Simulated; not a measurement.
# CdBrO: a trial structure relaxed, part 4 of 4

Where does CdBrO go from the start given, matlockite type (P4/nmm, No. 129)?

DFT r2SCAN, scalar-relativistic, plane waves, PAW.

### 5 Full relaxation

input.yaml

```yaml
crystal:
  lattice:
    - [3.6482975463, 0.0, 0.0]
    - [0.0, 3.6482975463, 0.0]
    - [0.0, 0.0, 8.9444059017]
  atoms:
    - { symbol: Cd, position: [0.5, 0.0, 0.1558157774] }
    - { symbol: Cd, position: [0.0, 0.5, 0.8441842226] }
    - { symbol: Br, position: [0.5, 0.0, 0.6743880434], spin: 0.15 }
    - { symbol: Br, position: [0.0, 0.5, 0.3256119566], spin: 0.15 }
    - { symbol: O, position: [0.0, 0.0, 0.0], spin: 0.93 }
    - { symbol: O, position: [0.5, 0.5, 0.0], spin: 0.93 }
basis:
  ecutwfc: 500
kpoints:
  mp_grid: { grid: [10, 10, 4] }
hamiltonian:
  xc: r2scan
scf:
  occupations: { method: gaussian, width: 0.1 }
output:
  forces: true
  stress: true
  eigenvalues: true
  populations: true
  write_density: true
  write_potential: true
  elf: true
  volumetric_format: npy
magnetization:
  spin_polarized: true
relax:
  adjacent_minimum: "off"
  f_tol: 0.01
  max_steps: 80
  cell: { stress_tol: 0.05 }
```

Command:

```bash
$ dft run input.yaml --threads 1 --pin off --max-ram 2560MiB --backend cpu --events-out ev --progress --plain --runs-dir out
```

What it wrote:

```text
Warning: RAYON_NUM_THREADS=1 ignored (pool sized by the plan → 1); use --threads N
Engine: dft, aarch64-unknown-linux-gnu
Pseudopotentials: kind: paw
Pseudopotential: Cd, paw, valence charge 20, recommended cutoff 500 eV (meta_gga), Cd.paw
Pseudopotential: Br, paw, valence charge 7, recommended cutoff 500 eV (meta_gga), Br.paw
Pseudopotential: O, paw, valence charge 6, recommended cutoff 500 eV (meta_gga), O.paw
Functional definition: r2SCAN
  parameter k0 = 0.174
  parameter k1 = 0.065
  parameter a1 = 4.9479
  exchange = r2scan_x(k0 = k0, k1 = k1, a1 = a1)
  correlation = r2scan_c
Crystal: 6 atoms, lattice volume = 119.051 Å³
Basis set: ecut = 500 eV, 3033 PW (Γ), exchange–correlation on 108×108×288 points (64 copies of the dense FFT grid, shifted against one another)
Bands: 41, of which v1, the nominal top of the filled ones, is band 33 counted from 1 (32 counted from 0)
Symmetry: 16 space group operations
Space group: P4/nmm (ITA 129), of the structure as read, at distance tolerance 4.9e-5 Å
Magnetic group: BNS 129.411 (UNI 1071), of the structure as read, at distance tolerance 4.9e-5 Å
k-points: 63 of 400
Non-local potential: Cd, projectors of the file, l = 0: 3, l = 1: 2, l = 2: 2, l = 3: 1
Non-local potential: Br, projectors of the file, l = 0: 2, l = 1: 2, l = 2: 2
Non-local potential: O, projectors of the file, l = 0: 2, l = 1: 2, l = 2: 1
PAW form: soft (Blöchl's): semilocal exchange-correlation on the pseudo side does not see the compensation charge
PAW frozen core: Cd, regenerated for the run's functional (the file was generated under x = pbe(κ = 0.804, μ = 0.2195149727645171), c = pbe(β = 0.06672455060314922))
PAW frozen core: Br, regenerated for the run's functional (the file was generated under x = pbe(κ = 0.804, μ = 0.2195149727645171), c = pbe(β = 0.06672455060314922))
PAW frozen core: O, regenerated for the run's functional (the file was generated under x = pbe(κ = 0.804, μ = 0.2195149727645171), c = pbe(β = 0.06672455060314922))
PAW one-centre angular grid: Cd, 590 points (default); XC on 160 Gauss nodes
PAW one-centre angular grid: Br, 302 points (default); XC on 160 Gauss nodes
PAW one-centre angular grid: O, 302 points (default); XC on 160 Gauss nodes
Initial density: superposition of atomic densities (chi_scale 0.1, normalization cell, long waves kept (reshape's long-wave potential 0.48 eV rms))
Starting moments: Σ|m| = 2.16 μB on 4 of 6 sites
Initial wavefunctions: pseudopotential atomic-orbital guess
Functional: x = r2scan, c = r2scan; τ floored in thin density (d = 2e-4 eV/Å³)
SCF iter   1: F=—  HF=-23259.475358 eV  |F-HF|=—  |Δ(HF+E_count)|=         —  Δρ=4.51e-2 (↑4.06e-2 ↓4.51e-2)  dr2=1.09e1  dr2_τ=4.26e-2  dr2_m=7.97e-2  M=1.659 μB ∫|m|=1.868 μB  β_m=0.30  ethr=3.10e-3  ⟨swp⟩=6.6  Hψ=20419  notcnv=0  defer=16
preconditioner: auto → Kerker (q_TF=auto, 2.473 Å⁻¹)  [metal: Δε(μ)=0.039 eV  Ē_g=13.559 eV  σ=0.100 eV  W_gap=0.21  n_scr=30 (ndim 8)  ℏωp=24.1 eV  f_vac=0.083  D(μ)=2.22/eV (n_scr^D=8)]
spin=Collinear: Kerker preconditioning applied to the charge; magnetization (m = ρ↑ − ρ↓) channel mixes plain (no charge-response kernel on spin).
SCF iter   2: F=—  HF=-23257.985342 eV  |F-HF|=—  |Δ(HF+E_count)|=    1.49e0  Δρ=2.90e-2 (↑1.94e-2 ↓2.90e-2)  dr2=4.15e0  dr2_τ=4.12e-2  dr2_m=1.37e-1  M=1.989 μB ∫|m|=2.134 μB  β_m=0.30  ethr=3.10e-3  ⟨swp⟩=2.7  Hψ=9962  notcnv=0  defer=350  κ⁻¹=1.0e0(r=1)
SCF iter   3: F=—  HF=-23257.416012 eV  |F-HF|=—  |Δ(HF+E_count)|=   5.69e-1  Δρ=1.38e-2 (↑1.38e-2 ↓1.16e-2)  dr2=9.57e-1  dr2_τ=1.79e-2  dr2_m=8.08e-2  M=2.000 μB ∫|m|=2.153 μB  β_m=0.30  ethr=3.10e-3  ⟨swp⟩=2.5  Hψ=8795  notcnv=0  defer=348  κ⁻¹=8.7e-3(r=2)
SCF iter   4: F=—  HF=-23257.357218 eV  |F-HF|=—  |Δ(HF+E_count)|=   5.88e-2  Δρ=8.15e-3 (↑8.15e-3 ↓7.58e-3)  dr2=1.84e-1  dr2_τ=4.65e-3  dr2_m=3.15e-2  M=1.977 μB ∫|m|=2.147 μB  β_m=0.30  ethr=1.45e-3  ⟨swp⟩=2.2  Hψ=9929  notcnv=0  defer=340  κ⁻¹=2.1e-3(r=3)
SCF iter   5: F=—  HF=-23257.364665 eV  |F-HF|=—  |Δ(HF+E_count)|=   7.45e-3  Δρ=8.02e-3 (↑5.01e-3 ↓8.02e-3)  dr2=2.97e-1  dr2_τ=3.90e-3  dr2_m=2.64e-2  M=1.999 μB ∫|m|=2.170 μB  β_m=0.30  ethr=2.78e-4  ⟨swp⟩=2.0  Hψ=8661  notcnv=0  defer=340  κ⁻¹=1.1e-3(r=4)
SCF iter   6: F=—  HF=-23257.380671 eV  |F-HF|=—  |Δ(HF+E_count)|=   1.60e-2  Δρ=7.70e-3 (↑4.31e-3 ↓7.70e-3)  dr2=3.38e-1  dr2_τ=1.25e-3  dr2_m=1.90e-2  M=2.000 μB ∫|m|=2.180 μB  β_m=0.30  ethr=2.78e-4  ⟨swp⟩=1.0  Hψ=6160  notcnv=0  defer=337  κ⁻¹=1.1e-5(r=5)
SCF iter   7: F=—  HF=-23257.390255 eV  |F-HF|=—  |Δ(HF+E_count)|=   9.58e-3  Δρ=6.70e-3 (↑2.74e-3 ↓6.70e-3)  dr2=2.42e-1  dr2_τ=7.19e-4  dr2_m=1.36e-2  M=1.998 μB ∫|m|=2.190 μB  β_m=1.00  ethr=2.78e-4  ⟨swp⟩=1.9  Hψ=6943  notcnv=0  defer=337  κ⁻¹=1.1e-5(r=6)
SCF iter   8: F=—  HF=-23257.378293 eV  |F-HF|=—  |Δ(HF+E_count)|=   1.20e-2  Δρ=7.10e-3 (↑4.77e-3 ↓7.10e-3)  dr2=5.78e-2  dr2_τ=1.12e-3  dr2_m=3.28e-3  M=1.982 μB ∫|m|=2.198 μB  β_m=0.30  ethr=2.78e-4  ⟨swp⟩=2.0  Hψ=6931  notcnv=0  defer=337  κ⁻¹=1.2e-6(r=7)
SCF iter   9: F=—  HF=-23257.377139 eV  |F-HF|=—  |Δ(HF+E_count)|=   1.15e-3  Δρ=4.73e-3 (↑1.85e-3 ↓4.73e-3)  dr2=2.02e-2  dr2_τ=5.64e-4  dr2_m=4.22e-3  M=1.970 μB ∫|m|=2.192 μB  β_m=0.30  ethr=8.75e-5  ⟨swp⟩=1.4  Hψ=5859  notcnv=0  defer=336  κ⁻¹=1.2e-6(r=8)
SCF iter  10: F=—  HF=-23257.379485 eV  |F-HF|=—  |Δ(HF+E_count)|=   2.35e-3  Δρ=3.20e-3 (↑3.20e-3 ↓2.87e-3)  dr2=2.43e-2  dr2_τ=2.47e-4  dr2_m=3.21e-3  M=1.972 μB ∫|m|=2.195 μB  β_m=0.30  ethr=3.07e-5  ⟨swp⟩=2.1  Hψ=8100  notcnv=0  defer=334  κ⁻¹=2.2e-6(r=8)
SCF iter  11: F=—  HF=-23257.379420 eV  |F-HF|=—  |Δ(HF+E_count)|=   6.59e-5  Δρ=2.72e-3 (↑2.72e-3 ↓1.04e-3)  dr2=4.37e-3  dr2_τ=2.35e-4  dr2_m=1.15e-3  M=1.989 μB ∫|m|=2.208 μB  β_m=0.30  ethr=3.07e-5  ⟨swp⟩=1.3  Hψ=5096  notcnv=0  defer=334  κ⁻¹=6.1e-6(r=8)
SCF iter  12: F=—  HF=-23257.379817 eV  |F-HF|=—  |Δ(HF+E_count)|=   3.98e-4  Δρ=1.29e-3 (↑1.29e-3 ↓6.11e-4)  dr2=4.39e-4  dr2_τ=2.19e-5  dr2_m=8.73e-4  M=1.990 μB ∫|m|=2.210 μB  β_m=1.20  ethr=6.62e-6  ⟨swp⟩=1.7  Hψ=5728  notcnv=0  defer=334
Mixer restart at iter 12: flushing history
spin-set hold released at iteration 12 (site moments contracting): the magnetisation degrees of freedom join the quasi-Newton model from the next iteration; the mixer history was flushed
SCF iter  13: F=—  HF=-23257.380888 eV  |F-HF|=—  |Δ(HF+E_count)|=   1.07e-3  Δρ=3.61e-4 (↑3.34e-4 ↓3.61e-4)  dr2=6.51e-4  dr2_τ=1.10e-5  dr2_m=9.29e-5  M=1.994 μB ∫|m|=2.219 μB  β_m=1.20  ethr=6.65e-7  ⟨swp⟩=2.0  Hψ=8006  notcnv=0  defer=334  κ⁻¹=1.0e0(r=1)
SCF iter  14: F=—  HF=-23257.381139 eV  |F-HF|=—  |Δ(HF+E_count)|=   2.51e-4  Δρ=2.27e-4 (↑1.86e-4 ↓2.27e-4)  dr2=5.23e-4  dr2_τ=2.33e-6  dr2_m=1.96e-5  M=1.995 μB ∫|m|=2.220 μB  β_m=1.20  ethr=6.65e-7  ⟨swp⟩=1.6  Hψ=5084  notcnv=0  defer=334  κ⁻¹=3.7e-2(r=2)
SCF iter  15: F=—  HF=-23257.381561 eV  |F-HF|=—  |Δ(HF+E_count)|=   4.22e-4  Δρ=2.00e-4 (↑1.10e-4 ↓2.00e-4)  dr2=8.77e-5  dr2_τ=1.28e-6  dr2_m=6.73e-6  M=1.996 μB ∫|m|=2.220 μB  β_m=1.20  ethr=6.65e-7  ⟨swp⟩=2.0  Hψ=6058  notcnv=0  defer=334  κ⁻¹=8.8e-3(r=3)
SCF iter  16: F=—  HF=-23257.381653 eV  |F-HF|=—  |Δ(HF+E_count)|=   9.25e-5  Δρ=1.12e-4 (↑9.56e-5 ↓1.12e-4)  dr2=4.76e-5  dr2_τ=3.13e-7  dr2_m=2.99e-7  M=1.996 μB ∫|m|=2.219 μB  β_m=1.20  ethr=1.33e-7  ⟨swp⟩=2.0  Hψ=7312  notcnv=0  defer=334  κ⁻¹=7.1e-3(r=4)
SCF iter  17: F=—  HF=-23257.381739 eV  |F-HF|=—  |Δ(HF+E_count)|=   8.54e-5  Δρ=7.51e-5 (↑6.09e-5 ↓7.51e-5)  dr2=2.32e-5  dr2_τ=2.40e-7  dr2_m=5.15e-7  M=1.996 μB ∫|m|=2.219 μB  β_m=1.20  ethr=7.22e-8  ⟨swp⟩=2.0  Hψ=7014  notcnv=0  defer=334  κ⁻¹=2.3e-3(r=5)
SCF iter  18: F=—  HF=-23257.381758 eV  |F-HF|=—  |Δ(HF+E_count)|=   1.91e-5  Δρ=3.73e-5 (↑3.16e-5 ↓3.73e-5)  dr2=6.35e-6  dr2_τ=3.65e-8  dr2_m=7.39e-8  M=1.996 μB ∫|m|=2.218 μB  β_m=1.20  ethr=3.51e-8  ⟨swp⟩=2.0  Hψ=7977  notcnv=0  defer=334  κ⁻¹=6.9e-4(r=6)
SCF iter  19: F=—  HF=-23257.381757 eV  |F-HF|=—  |Δ(HF+E_count)|=   5.98e-7  Δρ=1.87e-5 (↑1.28e-5 ↓1.87e-5)  dr2=2.62e-6  dr2_τ=2.12e-8  dr2_m=5.95e-8  M=1.996 μB ∫|m|=2.218 μB  β_m=1.20  ethr=9.62e-9  ⟨swp⟩=2.0  Hψ=5579  notcnv=0  defer=334  κ⁻¹=2.5e-4(r=7)
SCF iter  20: F=—  HF=-23257.381760 eV  |F-HF|=—  |Δ(HF+E_count)|=   2.38e-6  Δρ=1.61e-5 (↑1.27e-5 ↓1.61e-5)  dr2=9.22e-7  dr2_τ=7.27e-9  dr2_m=7.30e-9  M=1.996 μB ∫|m|=2.218 μB  β_m=1.20  ethr=3.97e-9  ⟨swp⟩=2.0  Hψ=5849  notcnv=0  defer=334  κ⁻¹=3.9e-5(r=8)
SCF iter  21: F=—  HF=-23257.381761 eV  |F-HF|=—  |Δ(HF+E_count)|=   9.32e-7  Δρ=9.58e-6 (↑5.98e-6 ↓9.58e-6)  dr2=2.51e-7  dr2_τ=1.60e-9  dr2_m=1.51e-8  M=1.996 μB ∫|m|=2.218 μB  β_m=1.20  ethr=1.40e-9  ⟨swp⟩=2.0  Hψ=7119  notcnv=0  defer=334  κ⁻¹=4.5e-5(r=8)
SCF iter  22: F=-23257.381761 eV  HF=-23257.381761 eV  |F-HF|=1.38e-8  |Δ(HF+E_count)|=   1.45e-8  Δρ=4.02e-6 (↑3.45e-6 ↓4.02e-6)  dr2=9.18e-8  dr2_τ=2.03e-9  dr2_m=1.32e-9  M=1.996 μB ∫|m|=2.218 μB  ethr=1.52e-10  ⟨swp⟩=14.3  Hψ=41301  notcnv=0
SCF 1 converged in 22 iterations: F = -23257.381761 eV  dr2 = 9.18e-8
relax step   1: F+E_penalty+E_count = -23257.38176067 eV  Δ(F+E_penalty+E_count) = +0.000e0 eV  max|allowed force component| = 7.923e-2 eV/Å  Δτ_max = 0.0000 Å  P = +0.054 GPa  Ω = 119.051 Å³  (22 SCF iters, dr2 threshold 1.00e-7 eV, accepted)
[... 19 lines left out ...]
relax step   2: F+E_penalty+E_count = -23257.38292561 eV  Δ(F+E_penalty+E_count) = -1.165e-3 eV  max|allowed force component| = 4.951e-2 eV/Å  Δτ_max = 0.0098 Å  P = +0.063 GPa  Ω = 118.676 Å³  energy of the carried Pulay correction = +1.571e-4 eV  (10 SCF iters, dr2 threshold 3.92e-7 eV, accepted)
[... 17 lines left out ...]
relax step   3: F+E_penalty+E_count = -23257.38331711 eV  Δ(F+E_penalty+E_count) = -3.915e-4 eV  max|allowed force component| = 1.814e-2 eV/Å  Δτ_max = 0.0102 Å  P = -0.006 GPa  Ω = 118.752 Å³  energy of the carried Pulay correction = +1.254e-4 eV  (12 SCF iters, dr2 threshold 1.53e-7 eV, accepted)
[... 15 lines left out ...]
relax step   4: F+E_penalty+E_count = -23257.38350045 eV  Δ(F+E_penalty+E_count) = -1.833e-4 eV  max|allowed force component| = 6.817e-3 eV/Å  Δτ_max = 0.0089 Å  P = -0.036 GPa  Ω = 118.609 Å³  energy of the carried Pulay correction = +1.854e-4 eV  (10 SCF iters, dr2 threshold 2.06e-8 eV, accepted)
[... 15 lines left out ...]
relax step   5: F+E_penalty+E_count = -23257.38330268 eV  Δ(F+E_penalty+E_count) = +1.978e-4 eV  max|allowed force component| = 6.795e-3 eV/Å  Δτ_max = 0.0000 Å  P = -0.036 GPa  Ω = 118.609 Å³  stress off target by 3.81e-2 GPa  SCF on the basis re-selected at this cell (its energy is not comparable with the rows above)  (9 SCF iters)
basis re-selected at this cell: Δ(F+E_penalty+E_count) = +1.978e-4 eV, ΔP = -0.000 GPa vs the last step (what re-selecting the basis moved, of the pressure what is left beyond the Pulay correction that the steps carried, after the strain that the cell walked since its last selection, with what the two solves' SCF thresholds leave and, on support functions, any second-order correction that the steps lacked; it is no measure of the basis error at this ecutwfc). This SCF's stress stands 3.81e-2 GPa from its target on what of the cell is left free (relax.cell.stress_tol is 5.00e-2 GPa) and its largest allowed force component is 6.80e-3 eV/Å (relax.f_tol is 1.00e-2 eV/Å): within both
SCF converged after 9 iterations
Stability not checked: this state was not tested for a lower state beside it, because the mixer in use, unlike msr1, does not test its closes by its own steps (another_mixer; see scf.mixing.algorithm and scf.lower_state_search)
Magnetization: 1.9947 μB (33.9974 up, 32.0026 down)
Absolute magnetization: 2.2170 μB (∫|ρ↑−ρ↓|, with the PAW one-centre terms)
Spin contamination: 0.0269 ħ² per cell (⟨S²⟩ above its minimum at these occupations)
Per-site moments (μB) at R_I (Å): [(0.026519112466238955, 0.9510313539954487), (0.026519112466238993, 0.9510313539954489), (0.10865088788343671, 1.2300417985885959), (0.10865088788343676, 1.2300417985885956), (0.8711117685235581, 0.9510313539954487), (0.8711117685235581, 0.9510313539954487)]
Free energy (F): -23257.383303 eV
Harris-Foulkes:  -23257.383303 eV  (|F-HF|=7.28e-12)
Internal energy: -23257.367446 eV  (E = F + TS)
E sigma→0 (E₀):  -23257.375374 eV
Entropy (-TS):   -0.015857 eV (-2.643 meV/atom)
Fermi energy:    6.019030 eV
--- Per-component energies (eV) ---
  E_band       = -1087.761964
  E_kinetic    = 1622.800468
  E_local      = -11821.407125  (includes V_loc(G=0)·N_el)
  E_nonlocal   = 310.523442
  E_hartree    = 5444.360769
  E_xc         = -980.237875
  E_vxc        = -924.389467  (∫ρ·V_xc dr)
  E_paw        = -13075.656086  (= ΣΔE_a)
  E_vpaw       = -1222.716383  (= ΣTr[D̂ρ^β])
  E_aug_tail   = 0.001957  (compensation charges beyond the density's cutoff)
  E_vtau       = 58.703886  (kinetic-family band-sum trace: ∫τ·v_τ [+ j·A + Jᵃ·Aᵃ] dr)
  E_ewald      = -4756.243185
  E_core_change = -1.509811  (= ΣΔE_core)
  E_smearing   = -0.015857  (= −TS)
  E_closure    = -0.000000  (closes the sum)
  Σ components = -23257.383303   (vs F -23257.383303, Δ=0.00e0)
--- Forces (eV/Å), atoms counted from 1 ---
  atom   1  Cd     0.00000000     0.00000000    -0.00401865
  atom   2  Cd     0.00000000     0.00000000     0.00401865
  atom   3  Br     0.00000000     0.00000000     0.00679518
  atom   4  Br     0.00000000     0.00000000    -0.00679518
  atom   5  O     -0.00000000     0.00000000    -0.00000000
  atom   6  O     -0.00000000     0.00000000     0.00000000
  max |Σ_I F_I| component: 3.25e-19 eV/Å
--- Stress (GPa, compression-positive) ---
       -0.035241       0.000000       0.000000
        0.000000      -0.035241       0.000000
        0.000000       0.000000      -0.038126
  P = ⅓ Tr σ = -0.0362 GPa (-0.362 kbar)
--- Band table (eV; the first three rows and the last of 126) ---
  k-point 0 ↑: bands = ["-97.4074", "-97.4074", "-57.5944", "-57.5930", "-57.5814", "-57.5814", "-57.5810", "-57.5810", "-13.5476", "-11.9425", "-8.2873", "-8.1464", "-1.5887", "-1.5887", "-1.4981", "-1.1986", "-0.9609", "-0.9609", "-0.9163", "-0.7369", "-0.6955", "-0.6830", "1.6805", "2.6142", "2.6142", "3.4568", "4.6432", "4.6432", "5.0855", "5.3218", "5.5137", "5.5137", "5.5810", "5.5810", "8.7941", "10.3534", "13.8796", "15.0572", "15.4131", "15.8068", "16.8608"]
[... 3 lines left out ...]
--- Relaxed structure (4 steps of the walk, 4 accepted, 1 SCFs on fresh bases) ---
  F+E_penalty+E_count = -23257.38330268 eV   max|allowed force component| = 6.795e-3 eV/Å   (the final SCF, on the basis selected at the relaxed cell)
  cell:  # Å, volume = 118.6089 Å³
    - [3.6404265528986457, 5.35613281057903e-35, 0.0]
    - [5.35613281057903e-35, 3.6404265528986457, 0.0]
    - [0.0, 0.0, 8.949784676908271]
  atoms:
    - { symbol: Cd, position: [0.5, -1.855892337400818e-36, 0.15810711700877444] }
    - { symbol: Cd, position: [3.161890648905097e-36, 0.5, 0.8418928829912254] }
    - { symbol: Br, position: [0.5, 2.680733376245626e-36, 0.6737151066136713] }
    - { symbol: Br, position: [-4.2616787006981746e-36, 0.5, 0.3262848933863285] }
    - { symbol: O, position: [6.873675323706733e-37, -1.443471817978414e-36, -1.8122959247833696e-34] }
    - { symbol: O, position: [0.5, 0.5, 3.0324555573107872e-34] }
--- Löwdin populations: 6 sites ---
  site symbol       q [e]    m [muB]
     0     Cd     18.5375    -0.0102
     1     Cd     18.5375    -0.0102
     2     Br      7.5055     0.1258
     3     Br      7.5055     0.1258
     4      O      6.7968     0.9065
     5      O      6.7968     0.9065
  spilling = 0.004856 (of n_electrons = 66.000000)
```

Wall time 12 min (1 thread of Arm Neoverse V1, shared host); peak memory 0.96 GiB.

Relaxation path:

| step | energy from step 1 (eV/cell) | largest force component (eV/Å) | pressure (GPa) | volume (Å³) |
| --- | --- | --- | --- | --- |
| 1 | 0.0000 | 0.0792 | 0.05 | 119.05 |
| 2 | -0.0012 | 0.0495 | 0.06 | 118.68 |
| 3 | -0.0016 | 0.0181 | -0.01 | 118.75 |
| 4 | -0.0017 | 0.0068 | -0.04 | 118.61 |
| 5 | -0.0015 | 0.0068 | -0.04 | 118.61 |

Step 1 is the start. Step 5 repeats the geometry before it on a plane-wave basis chosen anew for that cell, so its energy need not be comparable with the rows above.

|  | before | after | change |
| --- | --- | --- | --- |
| a (Å) | 3.648 | 3.640 | -0.2 % |
| b (Å) | 3.648 | 3.640 | -0.2 % |
| c (Å) | 8.944 | 8.950 | +0.1 % |
| volume (Å³/atom) | 19.84 | 19.77 | -0.4 % |
| shortest distance (Å) | 2.296 | 2.306 | +0.4 % |
| space group (0.01 Å) | P4/nmm | P4/nmm | same |

The run keeps the 16 symmetry operations of the start, so it could not have lowered the symmetry.

Site by site:

```tsv
atom	moment in the atom's sphere (μB)	Löwdin electrons
Cd1	0.03	18.54
Cd2	0.03	18.54
Br3	0.11	7.51
Br4	0.11	7.51
O5	0.87	6.80
O6	0.87	6.80
```

The Löwdin counts miss 0.32 of the 66 electrons, which the atomic orbitals do not span, so they are no charges.

Density in a lattice plane of the grid's cell (edges 3.64 and 8.95 Å, at 0.000 of the third edge), which holds Cd and Br and O.

Ten even steps from ' ' (0.01 e/Å³) to '@' (24.29 e/Å³):
```
..                  
                    
                    
                    
                    
                    
                    
                    
                    
                    
                    
                    
                    
                    
                    
        --++--      
      ..**@@**..    
        ::--::      
..                  
--..              ..
```
Columns run along the first of these edges and rows up along the second, over one cell in 10 and 20 even steps from the bottom left corner. Atoms in the plane (fractional): Cd at (0.50, 0.16), Br at (0.50, 0.67), O at (0.00, 1.00).

ELF in the same plane.

Values, 12 rows by 6 columns:
```
0.84 0.59 0.05 0.01 0.05 0.59
0.07 0.06 0.30 0.52 0.30 0.06
0.05 0.54 0.86 0.76 0.86 0.54
0.05 0.72 0.63 0.01 0.63 0.72
0.02 0.55 0.88 0.89 0.88 0.55
0.01 0.03 0.34 0.57 0.34 0.03
0.02 0.02 0.01 0.01 0.01 0.02
0.05 0.05 0.04 0.05 0.04 0.05
0.05 0.07 0.22 0.37 0.22 0.07
0.07 0.10 0.51 0.88 0.51 0.10
0.84 0.40 0.25 0.47 0.25 0.40
0.27 0.79 0.15 0.06 0.15 0.79
```
Columns run along the first of these edges and rows up along the second, over one cell in 6 and 12 even steps from the bottom left corner. Atoms in the plane (fractional): Cd at (0.50, 0.16), Br at (0.50, 0.67), O at (0.00, 1.00).

Both are smooth fields of the valence electrons: close to the nuclei they are not physical.

Spin density (up less down) in a lattice plane of the grid's cell (edges 3.64 and 8.95 Å, at 0.000 of the third edge), which holds Cd and Br and O.

Ten even steps from ' ' (-0.01 e/Å³) to '@' (1.32 e/Å³):
```
  ..              ..
                    
                    
                    
                    
                    
                    
                    
                    
                    
                    
                    
                    
                    
                    
                    
                    
                    
  ..              ..
@@@@..          ..@@
```
Columns run along the first of these edges and rows up along the second, over one cell in 10 and 20 even steps from the bottom left corner. Atoms in the plane (fractional): Cd at (0.50, 0.16), Br at (0.50, 0.67), O at (0.00, 1.00).

The highest ELF values outside the cores: 0.91 in the shell around Br, 0.9 Å from Br; 0.87 beside O, off the lines to its neighbours, 0.6 Å from O.

### 6 Results

This closing draws on all 4 parts. Changes of volume or cell count from the first structure of part 1.

Formation energies count from the elements, computed with the same settings in runs not shown here.

```
                          quantity                                                                      value
                              cell  a = 3.640 Å, b = 3.640 Å, c = 8.950 Å, α = 90.00°, β = 90.00°, γ = 90.00°
                       space group                                                           P4/nmm (No. 129)
                            volume                                                              19.77 Å³/atom
                   gap on the mesh                                                               none (metal)
formation energy from the elements                                                             -0.555 eV/atom
                    largest moment                                                                    0.87 μB
```

**Reading.** The space group stayed P4/nmm, and from the first guess the volume went from 20.40 to 19.77 Å³/atom. With -0.56 eV/atom it lies under the elements, which doesn't yet make it stable against other compounds of them. The magnetic state reached may not be the lowest one. Layers here are held mostly by dispersion, which this level lacks, so their spacing and the stiffness across them are unreliable there.
